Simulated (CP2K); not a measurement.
# C2H4BCl (SMILES C=CBCl): PM6

Aim: the vertical electron affinity of C2H4BCl at PM6, from 2 runs. 

The results are computed with CP2K 2026.2.

2 further runs of the same task are left out: 1 that didn't finish, 1 set aside as unsound or not needed. Runs told in other sessions of the task aren't counted.

### Step 1. The molecule

C2H4BCl has 8 atoms, charge 0, and is taken as a singlet. As SMILES, `C=CBCl`. Geometry: relaxed at PBE0-D4/def2-TZVP. This is one conformer, not always the lowest.

Bond lengths: C1–C2 1.337 Å, C2–B3 1.531 Å, B3–Cl4 1.750 Å, C1–H5 1.086 Å, C1–H6 1.086 Å, C2–H7 1.088 Å, B3–H8 1.194 Å. Angles: C1–C2–B3 119.9°, C2–B3–Cl4 121.0°, C1–C2–H7 118.9°, B3–C2–H7 121.2°, C2–C1–H5 120.8°, C2–C1–H6 122.7°, C2–B3–H8 121.9°, Cl4–B3–H8 117.1°, H5–C1–H6 116.4°.

### Step 2. A single-point energy at PM6

File molecule.xyz:

```xyz
8

C      0.357400     1.219900    -0.260000
C      0.353800     0.057700     0.401100
B     -0.528600    -1.094400    -0.086400
Cl    -0.555100    -2.627600     0.756600
H     -0.259700     1.360400    -1.142800
H      0.965100     2.067000     0.044900
H      0.984000    -0.048700     1.281300
H     -1.225000    -0.991500    -1.050400
```

File mol.inp:

```
&GLOBAL
    PROJECT mol
    RUN_TYPE ENERGY
    PRINT_LEVEL MEDIUM
&END GLOBAL
&FORCE_EVAL
    METHOD QUICKSTEP
    &DFT
        ! Quickstep
        &QS
            METHOD PM6
            EPS_DEFAULT 1.0E-10
            &SE
                &COULOMB
                    CUTOFF [angstrom] 50
                    RC_RANGE [angstrom] 0
                &END COULOMB
                &EXCHANGE
                    CUTOFF [angstrom] 50
                    RC_RANGE [angstrom] 0
                &END EXCHANGE
            &END SE
        &END QS
        &POISSON
            PERIODIC NONE
            POISSON_SOLVER ANALYTIC
        &END POISSON
        &SCF
            SCF_GUESS ATOMIC
            EPS_SCF 1.0E-06
            MAX_SCF 100
            ADDED_MOS 4
            &DIAGONALIZATION
                ALGORITHM STANDARD
            &END DIAGONALIZATION
            &MIXING
                METHOD DIRECT_P_MIXING
                ALPHA 0.4
            &END MIXING
        &END SCF
        &PRINT
            &MOMENTS
                PERIODIC F
                REFERENCE COM
                MAX_MOMENT 1
            &END MOMENTS
            &MO ON
                ENERGIES T
                OCCUPATION_NUMBERS T
                NDIGITS 6
                &EACH
                    QS_SCF 0
                &END EACH
                ADD_LAST NUMERIC
            &END MO
            &HIRSHFELD OFF
            &END HIRSHFELD
        &END PRINT
    &END DFT
    ! structure
    &SUBSYS
        &CELL
            ABC 14.2 16.7 14.4
            PERIODIC NONE
        &END CELL
        &TOPOLOGY
            COORD_FILE_NAME molecule.xyz
            COORD_FILE_FORMAT XYZ
            &CENTER_COORDINATES
            &END CENTER_COORDINATES
        &END TOPOLOGY
    &END SUBSYS
&END FORCE_EVAL
```

Run with:

```
$ OMP_NUM_THREADS=1 cp2k.psmp -i mol.inp -o mol.out
```

Log:

```text
CP2K| version string:                                       CP2K version 2026.2
[...]
 GLOBAL| Method name                                                        CP2K
[...]
 GLOBAL| Run type                                                         ENERGY
[...]
                             - Atoms:                                          8
[...]
                             - Spherical basis functions:                     25
[...]
 Number of electrons:                                                         22
[...]
     1 P_Mix/Diag. 0.40E+00    0.0     0.69572799       -17.5125780164 -1.75E+01
[...]
    17 DIIS/Diag.  0.23E-06    0.0     0.00000076       -22.3901805225 -2.52E-11
  *** SCF run converged in    17 steps ***
  Core-core repulsion energy [eV]:                           1101.78924271914821
  Core Hamiltonian energy [eV]:                              -952.85980596767877
  Two-electron integral energy [eV]:                        -1516.39446713494181
  Electronic energy [eV]:                                   -1711.05703953514967
  Total energy [eV]:                                         -609.26779681600158
  Atomic reference energy [eV]:                               608.83709365432173
  Heat of formation [kcal/mol]:                                -9.93225164819694
[...]
 SE_DIPOLE| Moment [Debye]         -0.30887903      -1.93247498       0.70501967
 SE_DIPOLE| Derivative [a.u.]       0.00000000       0.00000000       0.00000000
 ENERGY| Total FORCE_EVAL ( QS ) energy [hartree]            -22.390180522524396
[...]
```

Wall time 0.28 s (1 thread of Arm Neoverse V1, shared host).

### Step 3. The doublet anion at the same level

molecule.xyz is that of step 2.

File qs.inp:

```
&FORCE_EVAL
    METHOD QS
    &DFT
        CHARGE -1
        MULTIPLICITY 2
        LSD T
        # Quickstep
        &QS
            METHOD PM6
            EPS_DEFAULT 1.0E-10
            &SE
                &COULOMB
                    CUTOFF [angstrom] 50
                    RC_RANGE [angstrom] 0
                &END COULOMB
                &EXCHANGE
                    CUTOFF [angstrom] 50
                    RC_RANGE [angstrom] 0
                &END EXCHANGE
            &END SE
        &END QS
        # no periodic images
        &POISSON
            PERIODIC NONE
            POISSON_SOLVER ANALYTIC
        &END POISSON
        &SCF
            SCF_GUESS ATOMIC
            EPS_SCF 1.0E-06
            MAX_SCF 100
            ADDED_MOS 4
            &DIAGONALIZATION
                ALGORITHM STANDARD
            &END DIAGONALIZATION
            &MIXING
                METHOD DIRECT_P_MIXING
                ALPHA 0.4
            &END MIXING
        &END SCF
        &PRINT
            &MOMENTS
                PERIODIC F
                REFERENCE COM
                MAX_MOMENT 1
            &END MOMENTS
            &MO ON
                ENERGIES T
                OCCUPATION_NUMBERS T
                NDIGITS 6
                &EACH
                    QS_SCF 0
                &END EACH
                ADD_LAST NUMERIC
            &END MO
            &HIRSHFELD OFF
            &END HIRSHFELD
        &END PRINT
    &END DFT
    &SUBSYS
        # vacuum box
        &CELL
            ABC [angstrom] 14.2 16.7 14.4
            PERIODIC NONE
        &END CELL
        &TOPOLOGY
            COORD_FILE_NAME molecule.xyz
            COORD_FILE_FORMAT XYZ
            &CENTER_COORDINATES
            &END CENTER_COORDINATES
        &END TOPOLOGY
    &END SUBSYS
&END FORCE_EVAL
&GLOBAL
    PROJECT qs
    RUN_TYPE ENERGY
    PRINT_LEVEL MEDIUM
&END GLOBAL
```

Run with:

```
$ OMP_NUM_THREADS=1 cp2k.psmp -i qs.inp > qs.out 2>&1
```

Log:

```text
CP2K| version string:                                       CP2K version 2026.2
[...]
 GLOBAL| Method name                                                        CP2K
[...]
 GLOBAL| Run type                                                         ENERGY
[...]
                             - Atoms:                                          8
[...]
                             - Spherical basis functions:                     25
[...]
 Number of electrons:                                                         12
[...]
     1 P_Mix/Diag. 0.40E+00    0.0     0.32976791       -16.9347261098 -1.69E+01
[...]
    26 DIIS/Diag.  0.14E-06    0.0     0.00000012       -22.4293496479 -3.46E-12
  *** SCF run converged in    26 steps ***
  Core-core repulsion energy [eV]:                           1101.78924271914821
  Core Hamiltonian energy [eV]:                              -974.76385714440016
  Two-electron integral energy [eV]:                        -1474.71805699109041
  Electronic energy [eV]:                                   -1712.12288563994548
  Total energy [eV]:                                         -610.33364292079727
  Atomic reference energy [eV]:                               608.83709365432173
  Heat of formation [kcal/mol]:                               -34.51124867667004
[...]
 SE_DIPOLE| Moment [Debye]         -0.40826402       0.99352797      -1.09939638
 SE_DIPOLE| Derivative [a.u.]       0.00000000       0.00000000       0.00000000
 ENERGY| Total FORCE_EVAL ( QS ) energy [hartree]            -22.429349647858640
[...]
```

Run time: 0.32 s. Hardware: 1 thread of Arm Neoverse V1, shared host.

### Step 4. Summary of results

Level: PM6.

```
                                         quantity           value
                    singlet C2H4BCl: total energy    -22.39018 Eh
                   singlet C2H4BCl: dipole moment          2.08 D
                     singlet C2H4BCl: HOMO energy       -10.46 eV
                     singlet C2H4BCl: LUMO energy        -0.68 eV
                   singlet C2H4BCl: HOMO–LUMO gap         9.78 eV
               singlet C2H4BCl: heat of formation   -9.9 kcal/mol
                      doublet anion: total energy    -22.42935 Eh
doublet anion: HOMO energy (highest over α and β)        -1.42 eV
 doublet anion: LUMO energy (lowest over α and β)         5.67 eV
                 doublet anion: heat of formation  -34.5 kcal/mol
vertical electron affinity (to the doublet anion)        1.066 eV
```

What this shows: At fixed nuclei the extra electron is bound by 1.07 eV (103 kJ/mol). A minimal valence basis can't be trusted even for the sign of an electron affinity.
